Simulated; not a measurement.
# Si3Sn: a trial structure relaxed, part 2 of 3

Aim: relax a trial structure of Si3Sn and see where it ends.

DFT PBE, scalar-relativistic, plane waves, PAW.

## 4. Final relaxation

The end of the coarse run is made exact in the group found at a tolerance of 0.06 Å and reduced to its primitive cell.

File input.yaml:

```yaml
crystal:
  lattice:
    - [3.0465780653, 0.0, 0.0]
    - [0.0, 3.0465780653, 0.0]
    - [0.0, 0.0, 8.0577994831]
  atoms:
    - { symbol: Si, position: [0.0, 0.0, 0.8153026268] }
    - { symbol: Si, position: [0.5, 0.5, 0.0] }
    - { symbol: Si, position: [0.0, 0.0, 0.1846973732] }
    - { symbol: Sn, position: [0.5, 0.5, 0.5] }
basis:
  ecutwfc: 420
kpoints:
  mp_grid: { grid: [16, 16, 6] }
hamiltonian:
  xc: pbe
scf:
  occupations: { method: gaussian, width: 0.1 }
output:
  forces: true
  stress: true
  eigenvalues: true
relax:
  adjacent_minimum: "off"
  f_tol: 0.01
  max_steps: 80
  cell: { stress_tol: 0.05 }
```

Started as:

```sh
$ dft run input.yaml --threads 1 --pin off --max-ram 2560MiB --backend cpu --events-out ev --progress --plain --runs-dir out
```

The log of the run:

```text
Warning: RAYON_NUM_THREADS=1 ignored (pool sized by the plan → 1); use --threads N
Engine: dft, x86_64-unknown-linux-gnu
Pseudopotentials: kind: paw
Pseudopotential: Si, paw, valence charge 4, recommended cutoff 420 eV (normal), Si.paw
Pseudopotential: Sn, paw, valence charge 14, recommended cutoff 420 eV (normal), Sn.paw
Functional definition: PBE
  parameter kappa = 0.804
  parameter beta = 0.06672455060314922
  exchange = pbe_x(kappa = kappa, mu = beta*pi^2/3)
  correlation = pbe_c(beta = beta)
Crystal: 4 atoms, lattice volume = 74.790 Å³
Basis set: ecut = 420 eV, 1443 PW (Γ), exchange–correlation on 48×48×108 points (8 copies of the dense FFT grid, shifted against one another)
Bands: 17, of which v1, the nominal top of the filled ones, is band 13 counted from 1 (12 counted from 0)
Symmetry: 16 space group operations
Space group: P4/mmm (ITA 123), of the structure as read, at distance tolerance 4.2e-5 Å
k-points: 180 of 1536
Non-local potential: Si, projectors of the file, l = 0: 2, l = 1: 2, l = 2: 2
Non-local potential: Sn, projectors of the file, l = 0: 2, l = 1: 2, l = 2: 2, l = 3: 2
PAW form: soft (Blöchl's): semilocal exchange-correlation on the pseudo side does not see the compensation charge
PAW one-centre angular grid: Si, 110 points (default); XC on 64 Gauss nodes
PAW one-centre angular grid: Sn, 590 points (default); XC on 64 Gauss nodes
Initial density: superposition of atomic densities (neutral atoms: chi_scale 0, normalization atom), corrected by the library's trained network
Initial wavefunctions: pseudopotential atomic-orbital guess
Functional: x = pbe(κ = 0.804, μ = 0.2195149727645171), c = pbe(β = 0.06672455060314922)
SCF iter   1: F=—  HF=-7929.667507 eV  |F-HF|=—  |Δ(HF+E_count)|=         —  Δρ=1.91e-3  dr2=3.31e-3  ethr=1.77e-3  ⟨swp⟩=7.0  Hψ=39362  notcnv=0  defer=15
automatic band count: the SCF goes on with 21 bands, as 17 were too few: the levels above may hold too much charge
preconditioner: auto → Kerker (q_TF=auto, 2.288 Å⁻¹)  [metal: Δε(μ)=0.002 eV  Ē_g=15.315 eV  σ=0.100 eV  W_gap=0.01  n_scr=16 (ndim 8)  ℏωp=21.9 eV  f_vac=0.000  D(μ)=1.47/eV (n_scr^D=4)]
SCF iter   2: F=—  HF=-7929.667053 eV  |F-HF|=—  |Δ(HF+E_count)|=   4.54e-4  Δρ=9.85e-4  dr2=5.77e-4  ethr=1.27e-5  ⟨swp⟩=2.8  Hψ=7498  notcnv=0  defer=20
SCF iter   3: F=—  HF=-7929.667152 eV  |F-HF|=—  |Δ(HF+E_count)|=   9.88e-5  Δρ=2.97e-4  dr2=6.97e-5  ethr=2.22e-6  ⟨swp⟩=2.1  Hψ=4792  notcnv=0  defer=20
SCF iter   4: F=—  HF=-7929.667163 eV  |F-HF|=—  |Δ(HF+E_count)|=   1.11e-5  Δρ=5.29e-5  dr2=3.47e-6  ethr=2.68e-7  ⟨swp⟩=2.1  Hψ=5719  notcnv=0  defer=20
SCF iter   5: F=—  HF=-7929.667163 eV  |F-HF|=—  |Δ(HF+E_count)|=   1.94e-7  Δρ=1.12e-5  dr2=1.11e-7  ethr=1.33e-8  ⟨swp⟩=2.5  Hψ=5722  notcnv=0  defer=20
SCF iter   6: F=-7929.667163 eV  HF=-7929.667163 eV  |F-HF|=4.37e-10  |Δ(HF+E_count)|=   2.61e-8  Δρ=1.93e-6  dr2=4.17e-9  ethr=3.85e-10  ⟨swp⟩=7.6  Hψ=16588  notcnv=0
SCF 1 converged in 6 iterations: F = -7929.667163 eV  dr2 = 4.17e-9
relax step   1: F+E_penalty+E_count = -7929.66716276 eV  Δ(F+E_penalty+E_count) = +0.000e0 eV  max|allowed force component| = 7.577e-2 eV/Å  Δτ_max = 0.0000 Å  P = -0.088 GPa  Ω = 74.790 Å³  (6 SCF iters, dr2 threshold 1.00e-7 eV, accepted)
Crystal: 4 atoms, lattice volume = 74.840 Å³
Basis set: ecut = 420 eV, 1475 PW (Γ), exchange–correlation on 48×48×108 points (8 copies of the dense FFT grid, shifted against one another)
Bands: 21, of which v1, the nominal top of the filled ones, is band 13 counted from 1 (12 counted from 0)
Initial density: handed on by an earlier stage of this run
Initial wavefunctions: those handed on with the density
iter 1 solved again at ethr=5.50e-5 eV; its pass at ethr=3.10e-3 eV (dr2=1.43e-2 eV) is discarded
SCF iter   1: F=—  HF=-7929.723809 eV  |F-HF|=—  |Δ(HF+E_count)|=         —  Δρ=1.95e-3  dr2=1.43e-2  ethr=5.50e-5  ⟨swp⟩=1.2  Hψ=23293  notcnv=0
preconditioner: auto → Kerker (q_TF=auto, 2.288 Å⁻¹)  [metal: Δε(μ)=0.013 eV  Ē_g=15.259 eV  σ=0.100 eV  W_gap=0.07  n_scr=16 (ndim 8)  ℏωp=21.9 eV  f_vac=0.000  D(μ)=1.97/eV (n_scr^D=8)]
SCF iter   2: F=—  HF=-7929.722677 eV  |F-HF|=—  |Δ(HF+E_count)|=   1.13e-3  Δρ=1.19e-3  dr2=5.37e-3  ethr=5.49e-5  ⟨swp⟩=1.0  Hψ=3780  notcnv=0
SCF iter   3: F=—  HF=-7929.722002 eV  |F-HF|=—  |Δ(HF+E_count)|=   6.75e-4  Δρ=1.22e-4  dr2=1.38e-5  ethr=2.07e-5  ⟨swp⟩=1.5  Hψ=3909  notcnv=0
SCF iter   4: F=—  HF=-7929.722022 eV  |F-HF|=—  |Δ(HF+E_count)|=   2.07e-5  Δρ=3.87e-5  dr2=1.55e-6  ethr=5.30e-8  ⟨swp⟩=2.3  Hψ=5530  notcnv=0
SCF iter   5: F=-7929.722022 eV  HF=-7929.722022 eV  |F-HF|=1.03e-7  |Δ(HF+E_count)|=   2.62e-7  Δρ=9.45e-6  dr2=1.52e-7  ethr=1.54e-9  ⟨swp⟩=7.1  Hψ=18035  notcnv=0
SCF 2 converged in 5 iterations: F = -7929.722022 eV  dr2 = 1.52e-7
relax step   2: F+E_penalty+E_count = -7929.72202207 eV  Δ(F+E_penalty+E_count) = -5.486e-2 eV  max|allowed force component| = 1.184e-1 eV/Å  Δτ_max = 0.0077 Å  P = -0.565 GPa  Ω = 74.840 Å³  energy of the carried Pulay correction = -9.305e-6 eV  (5 SCF iters, dr2 threshold 4.00e-7 eV, accepted)
Crystal: 4 atoms, lattice volume = 74.301 Å³
Basis set: ecut = 420 eV, 1481 PW (Γ), exchange–correlation on 48×48×108 points (8 copies of the dense FFT grid, shifted against one another)
iter 1 solved again at ethr=4.30e-4 eV; its pass at ethr=3.10e-3 eV (dr2=1.12e-1 eV) is discarded
SCF iter   1: F=—  HF=-7929.822347 eV  |F-HF|=—  |Δ(HF+E_count)|=         —  Δρ=4.58e-3  dr2=1.12e-1  ethr=4.30e-4  ⟨swp⟩=1.2  Hψ=23884  notcnv=0
preconditioner: auto → Kerker (q_TF=auto, 2.290 Å⁻¹)  [metal: Δε(μ)=0.005 eV  Ē_g=15.260 eV  σ=0.100 eV  W_gap=0.03  n_scr=16 (ndim 8)  ℏωp=22.0 eV  f_vac=0.000  D(μ)=2.58/eV (n_scr^D=16)]
SCF iter   2: F=—  HF=-7929.812775 eV  |F-HF|=—  |Δ(HF+E_count)|=   9.57e-3  Δρ=2.46e-3  dr2=2.93e-2  ethr=4.30e-4  ⟨swp⟩=1.0  Hψ=3780  notcnv=0
SCF iter   3: F=—  HF=-7929.809392 eV  |F-HF|=—  |Δ(HF+E_count)|=   3.38e-3  Δρ=3.83e-4  dr2=1.55e-4  ethr=1.13e-4  ⟨swp⟩=1.0  Hψ=3790  notcnv=0
SCF iter   4: F=—  HF=-7929.809433 eV  |F-HF|=—  |Δ(HF+E_count)|=   4.07e-5  Δρ=8.68e-5  dr2=1.01e-5  ethr=5.97e-7  ⟨swp⟩=2.4  Hψ=5475  notcnv=0
SCF iter   5: F=—  HF=-7929.809431 eV  |F-HF|=—  |Δ(HF+E_count)|=   2.31e-6  Δρ=2.49e-5  dr2=8.94e-7  ethr=3.87e-8  ⟨swp⟩=2.3  Hψ=5595  notcnv=0
SCF iter   6: F=-7929.809431 eV  HF=-7929.809431 eV  |F-HF|=2.47e-8  |Δ(HF+E_count)|=   1.05e-7  Δρ=6.99e-6  dr2=6.56e-8  ethr=1.54e-9  ⟨swp⟩=6.6  Hψ=17068  notcnv=0
SCF 3 converged in 6 iterations: F = -7929.809431 eV  dr2 = 6.56e-8
relax step   3: F+E_penalty+E_count = -7929.80943060 eV  Δ(F+E_penalty+E_count) = -8.741e-2 eV  max|allowed force component| = 5.798e-2 eV/Å  Δτ_max = 0.0208 Å  P = -0.325 GPa  Ω = 74.301 Å³  energy of the carried Pulay correction = +9.005e-5 eV  (6 SCF iters, dr2 threshold 4.00e-7 eV, accepted)
[... from here on, the SCF cycles and remarks between the steps are left out ...]
relax step   4: F+E_penalty+E_count = -7929.89955154 eV  Δ(F+E_penalty+E_count) = -9.012e-2 eV  max|allowed force component| = 5.248e-2 eV/Å  Δτ_max = 0.0067 Å  P = +0.706 GPa  Ω = 73.030 Å³  energy of the carried Pulay correction = +3.269e-4 eV  (6 SCF iters, dr2 threshold 4.00e-7 eV, accepted)
relax step   5: F+E_penalty+E_count = -7929.92030966 eV  Δ(F+E_penalty+E_count) = -2.076e-2 eV  max|allowed force component| = 9.705e-2 eV/Å  Δτ_max = 0.0382 Å  P = -0.630 GPa  Ω = 74.122 Å³  energy of the carried Pulay correction = +1.232e-4 eV  (5 SCF iters, dr2 threshold 4.00e-7 eV, accepted)
relax step   6: F+E_penalty+E_count = -7929.91119123 eV  Δ(F+E_penalty+E_count) = +9.118e-3 eV  max|allowed force component| = 2.638e-1 eV/Å  Δτ_max = 0.0721 Å  P = +0.728 GPa  Ω = 71.666 Å³  energy of the carried Pulay correction = +5.856e-4 eV  (5 SCF iters, dr2 threshold 4.00e-7 eV, rejected (line search))
relax step   7: F+E_penalty+E_count = -7929.92461845 eV  Δ(F+E_penalty+E_count) = -4.309e-3 eV  max|allowed force component| = 5.900e-2 eV/Å  Δτ_max = 0.0148 Å  P = +0.227 GPa  Ω = 72.945 Å³  energy of the carried Pulay correction = +3.429e-4 eV  (8 SCF iters, accepted)
relax step   8: F+E_penalty+E_count = -7929.92057401 eV  Δ(F+E_penalty+E_count) = +4.044e-3 eV  max|allowed force component| = 2.868e-1 eV/Å  Δτ_max = 0.0257 Å  P = -0.260 GPa  Ω = 73.002 Å³  energy of the carried Pulay correction = +3.322e-4 eV  (5 SCF iters, dr2 threshold 4.00e-7 eV, rejected (line search))
relax step   9: F+E_penalty+E_count = -7929.92712249 eV  Δ(F+E_penalty+E_count) = -2.504e-3 eV  max|allowed force component| = 1.623e-2 eV/Å  Δτ_max = 0.0008 Å  P = +0.005 GPa  Ω = 73.119 Å³  energy of the carried Pulay correction = +3.102e-4 eV  (8 SCF iters, accepted)
relax step  10: F+E_penalty+E_count = -7929.92991931 eV  Δ(F+E_penalty+E_count) = -2.797e-3 eV  max|allowed force component| = 6.701e-2 eV/Å  Δτ_max = 0.0109 Å  P = -0.270 GPa  Ω = 73.468 Å³  energy of the carried Pulay correction = +2.447e-4 eV  (4 SCF iters, dr2 threshold 4.00e-7 eV, accepted)
relax step  11: F+E_penalty+E_count = -7929.92663297 eV  Δ(F+E_penalty+E_count) = +3.286e-3 eV  max|allowed force component| = 1.548e-1 eV/Å  Δτ_max = 0.0337 Å  P = -0.328 GPa  Ω = 73.990 Å³  energy of the carried Pulay correction = +1.476e-4 eV  (5 SCF iters, dr2 threshold 2.81e-7 eV, rejected (line search))
relax step  12: F+E_penalty+E_count = -7929.93047544 eV  Δ(F+E_penalty+E_count) = -5.561e-4 eV  max|allowed force component| = 3.448e-3 eV/Å  Δτ_max = 0.0086 Å  P = -0.120 GPa  Ω = 73.429 Å³  energy of the carried Pulay correction = +2.521e-4 eV  (7 SCF iters, accepted)
relax step  13: F+E_penalty+E_count = -7929.93054448 eV  Δ(F+E_penalty+E_count) = -6.904e-5 eV  max|allowed force component| = 7.539e-4 eV/Å  Δτ_max = 0.0002 Å  P = -0.006 GPa  Ω = 73.310 Å³  energy of the carried Pulay correction = +2.743e-4 eV  (4 SCF iters, dr2 threshold 4.15e-8 eV, accepted)
Basis set: ecut = 420 eV, 1455 PW (Γ), exchange–correlation on 48×48×96 points (8 copies of the dense FFT grid, shifted against one another)
Initial wavefunctions: pseudopotential atomic-orbital guess (no wavefunctions were taken with the density)
iter 1 solved again at ethr=3.52e-7 eV; its pass at ethr=3.10e-3 eV (dr2=9.15e-5 eV) is discarded
SCF iter   1: F=—  HF=-7929.932636 eV  |F-HF|=—  |Δ(HF+E_count)|=         —  Δρ=1.11e-4  dr2=9.21e-7  ethr=3.52e-7  ⟨swp⟩=3.0  Hψ=30285  notcnv=0
preconditioner: auto → Kerker (q_TF=auto, 2.295 Å⁻¹)  [metal: Δε(μ)=0.018 eV  Ē_g=15.341 eV  σ=0.100 eV  W_gap=0.10  n_scr=16 (ndim 8)  ℏωp=22.1 eV  f_vac=0.000  D(μ)=1.63/eV (n_scr^D=8)]
SCF iter   2: F=—  HF=-7929.932672 eV  |F-HF|=—  |Δ(HF+E_count)|=   3.59e-5  Δρ=5.92e-5  dr2=2.61e-7  ethr=3.54e-9  ⟨swp⟩=2.8  Hψ=6057  notcnv=0
SCF iter   3: F=—  HF=-7929.932674 eV  |F-HF|=—  |Δ(HF+E_count)|=   2.60e-6  Δρ=3.60e-6  dr2=2.18e-9  ethr=1.00e-9  ⟨swp⟩=2.0  Hψ=5850  notcnv=0
SCF iter   4: F=—  HF=-7929.932674 eV  |F-HF|=—  |Δ(HF+E_count)|=   6.30e-9  Δρ=7.23e-7  dr2=1.96e-10  ethr=8.38e-12  ⟨swp⟩=2.0  Hψ=6139  notcnv=0
SCF iter   5: F=-7929.932674 eV  HF=-7929.932674 eV  |F-HF|=1.82e-12  |Δ(HF+E_count)|=  1.18e-10  Δρ=1.00e-7  dr2=7.06e-12  ethr=1.00e-12  ⟨swp⟩=5.5  Hψ=12962  notcnv=0
SCF 14 converged in 5 iterations: F = -7929.932674 eV  dr2 = 7.06e-12
relax step  14: F+E_penalty+E_count = -7929.93267440 eV  Δ(F+E_penalty+E_count) = -2.130e-3 eV  max|allowed force component| = 8.063e-4 eV/Å  Δτ_max = 0.0000 Å  P = +0.023 GPa  Ω = 73.310 Å³  stress off target by 3.86e-2 GPa  SCF on the basis re-selected at this cell (its energy is not comparable with the rows above)  (5 SCF iters)
basis re-selected at this cell: Δ(F+E_penalty+E_count) = -2.130e-3 eV, ΔP = +0.029 GPa vs the last step (what re-selecting the basis moved, of the pressure what is left beyond the Pulay correction that the steps carried, after the strain that the cell walked since its last selection, with what the two solves' SCF thresholds leave and, on support functions, any second-order correction that the steps lacked; it is no measure of the basis error at this ecutwfc). The dense FFT grid was sized anew with the basis: this SCF ran on 24×24×48 points, the steps before it on 24×24×54, so part of this shift can come from that change (see relax.cell in the input reference). This SCF's stress stands 3.86e-2 GPa from its target on what of the cell is left free (relax.cell.stress_tol is 5.00e-2 GPa) and its largest allowed force component is 8.06e-4 eV/Å (relax.f_tol is 1.00e-2 eV/Å): within both
SCF converged after 5 iterations
Free energy (F): -7929.932674 eV
Harris-Foulkes:  -7929.932674 eV  (|F-HF|=1.82e-12)
Internal energy: -7929.924523 eV  (E = F + TS)
E sigma→0 (E₀):  -7929.928599 eV
Entropy (-TS):   -0.008151 eV (-2.038 meV/atom)
Fermi energy:    10.189505 eV
--- Per-component energies (eV) ---
  E_band       = -34.239913
  E_kinetic    = 306.065254
  E_local      = -1132.239708  (includes V_loc(G=0)·N_el)
  E_nonlocal   = 44.093758
  E_hartree    = 672.223252
  E_xc         = -549.712626
  E_vxc        = -238.132173  (∫ρ·V_xc dr)
  E_paw        = -5671.298040  (= ΣΔE_a)
  E_vpaw       = -358.473480  (= ΣTr[D̂ρ^β])
  E_aug_tail   = 0.000021  (compensation charges beyond the density's cutoff)
  E_ewald      = -1599.056433
  E_smearing   = -0.008151  (= −TS)
  E_closure    = 0.000000  (closes the sum)
  Σ components = -7929.932674   (vs F -7929.932674, Δ=0.00e0)
--- Forces (eV/Å), atoms counted from 1 ---
  atom   1  Si     0.00000000     0.00000000    -0.00080633
  atom   2  Si     0.00000000     0.00000000     0.00000000
  atom   3  Si     0.00000000     0.00000000     0.00080633
  atom   4  Sn    -0.00000000     0.00000000     0.00000000
  max |Σ_I F_I| component: 1.08e-19 eV/Å
--- Stress (GPa, compression-positive) ---
        0.038608       0.000000       0.000000
        0.000000       0.038608       0.000000
        0.000000       0.000000      -0.009162
  P = ⅓ Tr σ = 0.0227 GPa (0.227 kbar)
--- Band table (eV; the first three rows and the last of 180) ---
  k-point 0: bands = ["-11.5179", "-11.4479", "-11.3604", "-11.3604", "-11.3124", "-3.1844", "0.6099", "0.9549", "8.9160", "8.9160", "9.5390", "9.7840", "10.5736", "12.5736", "12.9938", "12.9938", "13.9446", "13.9446", "14.0397", "16.3132", "16.3543"]
  k-point 1: bands = ["-11.5179", "-11.4478", "-11.3604", "-11.3604", "-11.3124", "-3.1399", "-0.1186", "1.8967", "8.0153", "8.9428", "8.9428", "10.1080", "11.6109", "12.5575", "12.5575", "12.5908", "14.1964", "14.5787", "14.5787", "16.0493", "16.6688"]
  k-point 2: bands = ["-11.5179", "-11.4476", "-11.3604", "-11.3604", "-11.3124", "-3.0380", "-0.7259", "3.1666", "6.3091", "9.0001", "9.0001", "10.1477", "12.0798", "12.0798", "12.3939", "12.6267", "15.1099", "15.6464", "15.6464", "15.6924", "17.4738"]
  k-point 179: bands = ["-11.4422", "-11.4195", "-11.4195", "-11.3463", "-11.2403", "2.4442", "3.8124", "4.2077", "4.2077", "5.2777", "5.6732", "6.5224", "6.5224", "9.6628", "10.6448", "11.1951", "11.1951", "12.1020", "12.8965", "13.0116", "13.0116"]
--- Relaxed structure (13 steps of the walk, 10 accepted, 1 SCFs on fresh bases) ---
  F+E_penalty+E_count = -7929.93267440 eV   max|allowed force component| = 8.063e-4 eV/Å   (the final SCF, on the basis selected at the relaxed cell)
  cell:  # Å, volume = 73.3102 Å³
    - [3.286444371227544, 3.0812176955539866e-33, 0.0]
    - [3.3597458488244035e-33, 3.286444371227544, 0.0]
    - [0.0, 0.0, 6.787531163558676]
  atoms:
    - { symbol: Si, position: [-8.749327713885905e-35, -4.140072604074606e-36, 0.8153727329933113] }
    - { symbol: Si, position: [0.5, 0.5, -2.421956409522246e-19] }
    - { symbol: Si, position: [-8.502389552971855e-35, -1.890620294498189e-37, 0.18462726700668883] }
    - { symbol: Sn, position: [0.5, 0.5, 0.5] }
```

It took 7.5 min on 1 thread of Intel Xeon at 2.50GHz (Skylake/Cascade Lake), shared host; peak memory 0.55 GiB.

The steps of the relaxation:

| step | energy from step 1 (eV/cell) | largest force component (eV/Å) | pressure (GPa) | volume (Å³) |
| --- | --- | --- | --- | --- |
| 1 | 0.0000 | 0.0758 | -0.09 | 74.79 |
| 2 | -0.0549 | 0.1184 | -0.57 | 74.84 |
| 3 | -0.1423 | 0.0580 | -0.33 | 74.30 |
| 4 | -0.2324 | 0.0525 | 0.71 | 73.03 |
| 5 | -0.2531 | 0.0970 | -0.63 | 74.12 |
| 6 | -0.2440 | 0.2638 | 0.73 | 71.67 |
| 7 | -0.2575 | 0.0590 | 0.23 | 72.94 |
| 8 | -0.2534 | 0.2868 | -0.26 | 73.00 |
| 9 | -0.2600 | 0.0162 | 0.00 | 73.12 |
| 10 | -0.2628 | 0.0670 | -0.27 | 73.47 |
| 11 | -0.2595 | 0.1548 | -0.33 | 73.99 |
| 12 | -0.2633 | 0.0034 | -0.12 | 73.43 |
| 13 | -0.2634 | 0.0008 | -0.01 | 73.31 |
| 14 | -0.2655 | 0.0008 | 0.02 | 73.31 |

Step 1 is the start. Step 14 repeats the geometry before it on a plane-wave basis chosen anew for that cell, so its energy need not be comparable with the rows above. Steps 6, 8, 11 were tried and not accepted.

|  | before | after | change |
| --- | --- | --- | --- |
| a (Å) | 3.047 | 3.286 | +7.9 % |
| b (Å) | 3.047 | 3.286 | +7.9 % |
| c (Å) | 8.058 | 6.788 | -15.8 % |
| volume (Å³/atom) | 18.70 | 18.33 | -2.0 % |
| shortest distance (Å) | 2.618 | 2.506 | -4.3 % |
| space group (0.01 Å) | P4/mmm | P4/mmm | same |

The run keeps the 16 symmetry operations of the start, so it could not have lowered the symmetry.

## 5. Changing settings: mp_grid.shift [0.5, 0.5, 0.5]

File input.yaml:

```yaml
crystal:
  lattice:
    - [3.2864443712, 0.0, 0.0]
    - [0.0, 3.2864443712, 0.0]
    - [0.0, 0.0, 6.7875311636]
  atoms:
    - { symbol: Si, position: [0.0, 0.0, 0.815372733] }
    - { symbol: Si, position: [0.5, 0.5, 0.0] }
    - { symbol: Si, position: [0.0, 0.0, 0.184627267] }
    - { symbol: Sn, position: [0.5, 0.5, 0.5] }
basis:
  ecutwfc: 420
kpoints:
  mp_grid: { grid: [16, 16, 6], shift: [0.5, 0.5, 0.5] }
hamiltonian:
  xc: pbe
scf:
  occupations: { method: gaussian, width: 0.1 }
output:
  forces: true
  eigenvalues: true
  stress: true
```

Started as:

```sh
$ dft run input.yaml --threads 1 --pin off --max-ram 2560MiB --backend cpu --events-out ev --progress --plain --runs-dir out
```

The log of the run (excerpt; [...] marks lines left out):

```text
Warning: RAYON_NUM_THREADS=1 ignored (pool sized by the plan → 1); use --threads N
[...]
[... 4 set-up lines as earlier in the session ...]
[...]
Crystal: 4 atoms, lattice volume = 73.310 Å³
[...]
  atom   1  Si     0.00000000     0.00000000     0.00455511
  atom   2  Si    -0.00000000     0.00000000     0.00000000
  atom   3  Si     0.00000000     0.00000000    -0.00455511
  atom   4  Sn     0.00000000    -0.00000000     0.00000000
[...]
--- Stress (GPa, compression-positive) ---
        0.371690       0.000000       0.000000
        0.000000       0.371690       0.000000
        0.000000       0.000000      -1.370902
  P = ⅓ Tr σ = -0.2092 GPa (-2.092 kbar)
--- Band table (eV; the first three rows and the last of 108) ---
[... band rows left out ...]
[...]
```

Run time: 20 s. Hardware: 1 thread of Intel Xeon at 2.50GHz (Skylake/Cascade Lake), shared host; peak memory 0.44 GiB.

```
    run     ending  energy change  pressure (GPa)  gap (eV)  force (eV/Å)  cycles     time
 step 4  converged              0             0.0      0.00          0.00       -  7.5 min
variant  converged  +0.9 meV/atom            -0.2      0.00          0.00       6     20 s
```

Changing the k-point mesh moves the energy by +0.9 meV/atom. Sampling errors of the energy have no fixed sign.

(Continued in part 3 of 3.)
